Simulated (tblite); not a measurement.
# C2H7FSSn (SMILES CC[S][SnH2][F]) at IPEA1-xTB (ddPCM ε = 32.7)

What is the energy change on altering one bond length of C2H7FSSn at IPEA1-xTB (ddPCM ε = 32.7)? The job is set up through a Python script.

The calculation is run with tblite 0.8.0.

4 further runs of the same task are left out: 4 set aside as unsound or not needed.

**1. The molecule**

The species is C2H7FSSn (12 atoms), meant as a singlet with charge 0. As SMILES, `CC[S][SnH2][F]`. Geometry: a rough force-field guess. This is one conformer, not always the lowest.

Bond lengths: C1–C2 1.500 Å, C2–S3 1.798 Å, S3–Sn4 2.378 Å, Sn4–F5 1.958 Å, C1–H6 1.079 Å, C1–H7 1.097 Å, C1–H8 1.163 Å, C2–H9 1.068 Å, C2–H10 1.124 Å, Sn4–H11 1.701 Å, Sn4–H12 1.806 Å. Some angles: C1–C2–S3 108.2°, C2–S3–Sn4 97.8°, S3–Sn4–F5 110.7°, C1–C2–H9 111.9°, C1–C2–H10 109.2°, S3–C2–H9 111.3°, S3–C2–H10 108.3°, C2–C1–H6 112.9°, C2–C1–H7 111.8°, C2–C1–H8 105.3°.

**2. Energy and forces at IPEA1-xTB (ddPCM ε = 32.7)**

The input, run.py:

```python
"""IPEA1-xTB energy and gradient"""
import json
import numpy as np
from tblite.interface import Calculator

symbols = ["C", "C", "S", "Sn", "F", "H", "H", "H", "H", "H", "H", "H"]
numbers = np.array([6, 6, 16, 50, 9, 1, 1, 1, 1, 1, 1, 1])
positions = np.array([
    [-0.953200, 0.747700, 1.105500],
    [0.223400, 1.180200, 0.282300],
    [1.548200, -0.010700, 0.528500],
    [0.846000, -1.610500, -1.084500],
    [0.518700, -0.751300, -2.813300],
    [-1.393300, -0.174000, 0.757000],
    [-0.718400, 0.737300, 2.176700],
    [-1.757200, 1.573200, 0.949000],
    [-0.026300, 1.274000, -0.752200],
    [0.578600, 2.182800, 0.644200],
    [1.937500, -2.906200, -1.235000],
    [-0.726900, -2.297700, -0.524400],
]) / 0.52917721  # angstrom to bohr

calculator = Calculator("IPEA1-xTB", numbers, positions, charge=0, uhf=0)
calculator.set("guess", 0)  # sad
calculator.set("max-iter", 80)
calculator.add("spin-polarization", 1.0)
calculator.add("ddX-solvation", 32.7, "pcm")
wfn = calculator.singlepoint()

print(f"Energy: {wfn.get('energy'):.8f} Eh")
eps = np.atleast_2d(wfn.get("orbital-energies")) * 27.211386
occ = np.atleast_2d(wfn.get("orbital-occupations"))
filled = occ.sum(axis=0) if eps.shape[0] == 1 else occ[0]
homo = np.nonzero(filled > 0.5)[0].max()
print(f"HOMO {eps[0, homo]:.4f} eV")
if homo + 1 < eps.shape[1]:
    print(f"LUMO {eps[0, homo + 1]:.4f} eV, gap {eps[0, homo + 1] - eps[0, homo]:.4f} eV")
mu = wfn.get("dipole") * 2.541746
print(f"dipole: {np.linalg.norm(mu):.4f} D, components " + " ".join(f"{c:.4f}" for c in mu))
q = wfn.get("charges")
g = wfn.get("gradient")
print("atom     charge      dE/dx        dE/dy        dE/dz   (Eh/bohr)")
for i, s in enumerate(symbols):
    print(f"{s:<2}{i + 1:<3} {q[i]:9.4f} {g[i, 0]:12.7f} {g[i, 1]:12.7f} {g[i, 2]:12.7f}")
print(f"gradient norm {np.linalg.norm(g):.6f} Eh/bohr")
out = {k: np.asarray(wfn.get(k)).tolist() for k in ("energy", "gradient", "charges", "dipole", "orbital-energies", "orbital-occupations")}
out.update(symbols=symbols, positions=(positions * 0.529177210903).tolist())
json.dump(out, open("results.json", "w"))
```

On the command line:

```sh
python run.py
```

Standard output:

```text
------------------------------------------------------------
  cycle        total energy    energy error   density error
------------------------------------------------------------
      1     -20.34925046301  -2.0507277E+01   2.7892466E-01
      2     -20.40778622186  -5.8535759E-02   1.5763369E-01
      3     -20.40004959499   7.7366269E-03   6.5827718E-02
      4     -20.41274764379  -1.2698049E-02   1.4688737E-02
      5     -20.41481232578  -2.0646820E-03   4.1459014E-03
      6     -20.41494825325  -1.3592746E-04   6.5065437E-04
      7     -20.41495107430  -2.8210580E-06   1.9318630E-04
      8     -20.41495127534  -2.0103330E-07   5.4264044E-05
      9     -20.41495128752  -1.2181797E-08   2.5814255E-05
     10     -20.41495128983  -2.3156694E-09   2.9421049E-06
------------------------------------------------------------

 total:                                   0.599 sec
Energy: -20.41495129 Eh
HOMO -11.4949 eV
LUMO -6.5788 eV, gap 4.9161 eV
dipole: 3.1248 D, components -1.0283 -0.6317 2.8823
atom     charge      dE/dx        dE/dy        dE/dz   (Eh/bohr)
C 1     -0.0548    0.0378015   -0.0561463    0.0019404
C 2      0.0036    0.0001441   -0.0306561   -0.0262577
S 3     -0.1066   -0.0155193    0.0030108    0.0103646
Sn4      0.1996    0.0182486    0.0659923   -0.0585050
F 5     -0.3341    0.0036969   -0.0134920    0.0217167
H 6      0.0418   -0.0003667    0.0105830   -0.0009902
H 7      0.0424    0.0011084    0.0059491    0.0079757
H 8      0.0191   -0.0268817    0.0328957   -0.0093348
H 9      0.0347    0.0020053   -0.0004979    0.0149755
H 10     0.0427    0.0028773    0.0269318    0.0089211
H 11     0.0757    0.0150727   -0.0238563    0.0060619
H 12     0.0359   -0.0381871   -0.0207140    0.0231318
gradient norm 0.147487 Eh/bohr
```

It took 0.75 s on 1 thread of Arm Neoverse V1, shared host.

**3. The distorted shape**

The input, xtb_job.py:

```python
# IPEA1-xTB energy and gradient
import json
import numpy as np
from tblite.interface import Calculator
from tblite.interface import symbols_to_numbers

geometry = """
C     -0.953200     0.747700     1.105500
C      0.223400     1.180200     0.282300
S      1.548200    -0.010700     0.528500
Sn     0.846000    -1.610500    -1.084500
F      0.518700    -0.751300    -2.813300
H     -1.745560    -0.911737     0.478058
H     -0.718400     0.737300     2.176700
H     -1.757200     1.573200     0.949000
H     -0.026300     1.274000    -0.752200
H      0.578600     2.182800     0.644200
H      1.937500    -2.906200    -1.235000
H     -0.726900    -2.297700    -0.524400
"""
lines = [l.split() for l in geometry.strip().splitlines()]
symbols = [l[0] for l in lines]
numbers = np.array(symbols_to_numbers(symbols))
positions = np.array([l[1:4] for l in lines], float) / 0.5291772

tb = Calculator("IPEA1-xTB", numbers, positions, charge=0, uhf=0)
tb.set("max-iter", 80)
tb.set("guess", 0)  # sad
tb.add("spin-polarization", 1.0)
tb.add("ddX-solvation", 32.7, "pcm")
result = tb.singlepoint()

print(f"E(total): {result.get('energy') * 627.5095:.8f} kcal/mol")
eps = np.atleast_2d(result.get("orbital-energies")) * 27.211386
occ = np.atleast_2d(result.get("orbital-occupations"))
filled = occ.sum(axis=0) if eps.shape[0] == 1 else occ[0]
homo = np.nonzero(filled > 0.5)[0].max()
print("  MO   occupation   energy/eV")
for i in range(max(0, homo - 4), min(eps.shape[1], homo + 5)):
    print(f"{i + 1:4d} {filled[i]:10.4f} {eps[0, i]:12.4f}")
mu = result.get("dipole") * 2.541746
print(f"dipole: {np.linalg.norm(mu):.4f} D, components " + " ".join(f"{c:.4f}" for c in mu))
q = result.get("charges")
g = result.get("gradient")
print("atom     charge      dE/dx        dE/dy        dE/dz   (Eh/bohr)")
for i, s in enumerate(symbols):
    print(f"{s:<2}{i + 1:<3} {q[i]:9.4f} {g[i, 0]:12.7f} {g[i, 1]:12.7f} {g[i, 2]:12.7f}")
print(f"gradient norm {np.linalg.norm(g):.6f} Eh/bohr")
out = {k: np.asarray(result.get(k)).tolist() for k in ("energy", "gradient", "charges", "dipole", "orbital-energies", "orbital-occupations")}
out.update(symbols=symbols, positions=(positions * 0.529177210903).tolist())
json.dump(out, open("results.json", "w"))
```

On the command line:

```sh
python xtb_job.py
```

Standard output:

```text
------------------------------------------------------------
  cycle        total energy    energy error   density error
------------------------------------------------------------
      1     -20.20158082230  -2.0332978E+01   2.6496979E-01
      2     -20.24987148287  -4.8290661E-02   1.5476955E-01
      3     -20.24218151239   7.6899705E-03   5.8360325E-02
      4     -20.25016075594  -7.9792436E-03   2.0475237E-02
      5     -20.25495580058  -4.7950446E-03   7.7562558E-03
      6     -20.25535898688  -4.0318630E-04   2.7347584E-03
      7     -20.25543245065  -7.3463768E-05   3.4578332E-04
      8     -20.25543311176  -6.6110962E-07   9.5506273E-05
      9     -20.25543314323  -3.1468943E-08   3.3926317E-05
     10     -20.25543314522  -1.9893101E-09   3.7091868E-06
------------------------------------------------------------

 total:                                   0.609 sec
E(total): -12710.47672524 kcal/mol
  MO   occupation   energy/eV
  12     1.0000     -13.6035
  13     1.0000     -13.2621
  14     1.0000     -12.5055
  15     1.0000     -11.9084
  16     1.0000     -11.4761
  17     0.0000      -7.9692
  18     0.0000      -6.5169
  19     0.0000      -5.4924
  20     0.0000      -5.3508
dipole: 3.4839 D, components -0.3807 0.7869 3.3725
atom     charge      dE/dx        dE/dy        dE/dz   (Eh/bohr)
C 1     -0.0146    0.0477540   -0.0188079    0.0239791
C 2      0.0073    0.0145749   -0.0089915   -0.0250211
S 3     -0.1131   -0.0167915    0.0028554    0.0104861
Sn4      0.1649    0.0226765    0.0664563   -0.0610114
F 5     -0.3387    0.0034519   -0.0139932    0.0219470
H 6      0.0178   -0.0361087   -0.0749191   -0.0297146
H 7      0.0574    0.0061762    0.0187606    0.0132016
H 8      0.0348   -0.0230834    0.0479408   -0.0048510
H 9      0.0309    0.0013059   -0.0014938    0.0146029
H 10     0.0726    0.0066776    0.0253426    0.0050977
H 11     0.0695    0.0138225   -0.0241195    0.0064750
H 12     0.0110   -0.0404560   -0.0190307    0.0248087
gradient norm 0.171607 Eh/bohr
```

It took 0.74 s on 1 thread of Arm Neoverse V1, shared host.

**4. Summary of results**

At IPEA1-xTB (ddPCM ε = 32.7):

| quantity | value |
| --- | --- |
| first shape: total energy | -20.41495 Eh |
| first shape: dipole moment | 3.12 D |
| first shape: HOMO energy | -11.49 eV |
| first shape: LUMO energy | -6.58 eV |
| first shape: HOMO–LUMO gap | 4.92 eV |
| first shape: largest force on an atom | 4.631 eV/Å |
| distorted shape: total energy | -20.25543 Eh |
| distorted shape: dipole moment | 3.48 D |
| distorted shape: HOMO energy | -11.48 eV |
| distorted shape: LUMO energy | -7.97 eV |
| distorted shape: HOMO–LUMO gap | 3.51 eV |
| distorted shape: largest force on an atom | 4.783 eV/Å |
| energy change with the C1–H6 bond stretched from 1.079 to 1.943 Å | 4.341 eV |

What this shows: With the C1–H6 bond stretched from 1.079 to 1.943 Å the energy rises by 4.34 eV (419 kJ/mol). The first shape isn't relaxed at this level, so the change isn't measured from a minimum. The largest force (first shape) is 4.63 eV/Å: the shape isn't a stationary point for this species at this level. Mulliken charges (first shape) run from -0.33 on F5 to +0.20 on Sn4. Mulliken charges (distorted shape) run from -0.34 on F5 to +0.16 on Sn4.
